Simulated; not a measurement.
# MgZr2N2: one candidate of a structure search

The task: take a trial cell of MgZr2N2 to zero force and stress.

Method: DFT PBE, scalar-relativistic, plane waves, PAW.

## 1. Starting point

It takes space group P4/mmm (No. 123, tetragonal). Conventional cell: a = 4.666 Å, b = 4.666 Å, c = 3.707 Å, α = 90.00°, β = 90.00°, γ = 90.00°. Around Mg (site symmetry 4/mmm) lie 4 Zr at 2.33 Å. Zr (site symmetry mmm) is surrounded by 2 Mg at 2.33 Å and 4 N at 2.52 Å. Around N (site symmetry 4mm) lie 2 N at 1.82 to 1.89 Å and 4 Zr at 2.52 Å.

Coordinates:

```xyz
5
Lattice="4.6658 0.0000 0.0000 0.0000 4.6658 0.0000 0.0000 0.0000 3.7071" Properties=species:S:1:pos:R:3 pbc="T T T"
Mg    2.3329    2.3329    1.8535
Zr    0.0000    2.3329    1.8535
Zr    2.3329    0.0000    1.8535
N     0.0000    0.0000    2.7964
N     0.0000    0.0000    0.9107
```

A structure generator made this guess: random cell by space group and Wyckoff sites (P4/mmm, No. 123). Its size is a rough estimate.

## 2. Probe: one point on a coarse mesh

input.yaml

```yaml
crystal:
  lattice:
    - [4.66583593, 0.0, 0.0]
    - [0.0, 4.66583593, 0.0]
    - [0.0, 0.0, 3.70707301]
  atoms:
    - { symbol: Mg, position: [0.5, 0.5, 0.5] }
    - { symbol: Zr, position: [0.0, 0.5, 0.5] }
    - { symbol: Zr, position: [0.5, 0.0, 0.5] }
    - { symbol: "N", position: [0.0, 0.0, 0.7543462] }
    - { symbol: "N", position: [0.0, 0.0, 0.2456538] }
basis:
  ecutwfc: 420
kpoints:
  mp_grid: { grid: [4, 4, 6] }
hamiltonian:
  xc: pbe
scf:
  occupations: { method: gaussian, width: 0.1 }
  lower_state_search: "off"
output:
  forces: true
  stress: true
  eigenvalues: true
```

The run is started by

```bash
$ dft run input.yaml --threads 1 --pin off --max-ram 2560MiB --backend cpu --events-out ev --progress --plain --runs-dir out
```

The session goes on with these runs: rough relaxation on the coarse mesh; spin check on a coarse mesh; relaxation on the finer mesh.

Before running it: what results should come out? Wanted: conventional cell; volume; energy over the elements; gap on the mesh.

As calculated:

```
                                                              quantity                                                                      value
                                symmetry at the end (tolerance 0.05 Å)                                               space group P4/mmm (No. 123)
                                                     conventional cell  a = 5.264 Å, b = 5.264 Å, c = 3.425 Å, α = 90.00°, β = 90.00°, γ = 90.00°
                                                                volume                                                              18.98 Å³/atom
energy over the elements (uncorrected; H, N, O, F and Cl as molecules)                                                              +0.99 eV/atom
                                                       gap on the mesh                                                               none (metal)
```

In words: The space group P4/mmm (No. 123) is kept, and the volume per atom grows by 17.6 % from the first guess. With a positive formation energy it can't be a ground state. No finished test with a distortion of lower symmetry is shown, so the end may be a saddle point. Other magnetic orders were not searched.

Wall times with 5 atoms in the input, where recorded: PBE single point (2 runs), 2.4 to 10 s each; PBE cell relaxation (2 runs), 38 to 66 s each. They ran on one thread of Intel Xeon Platinum 8488C (Sapphire Rapids). Each time covers all that its run computed. The hosts were shared with other jobs. The program was a development build.
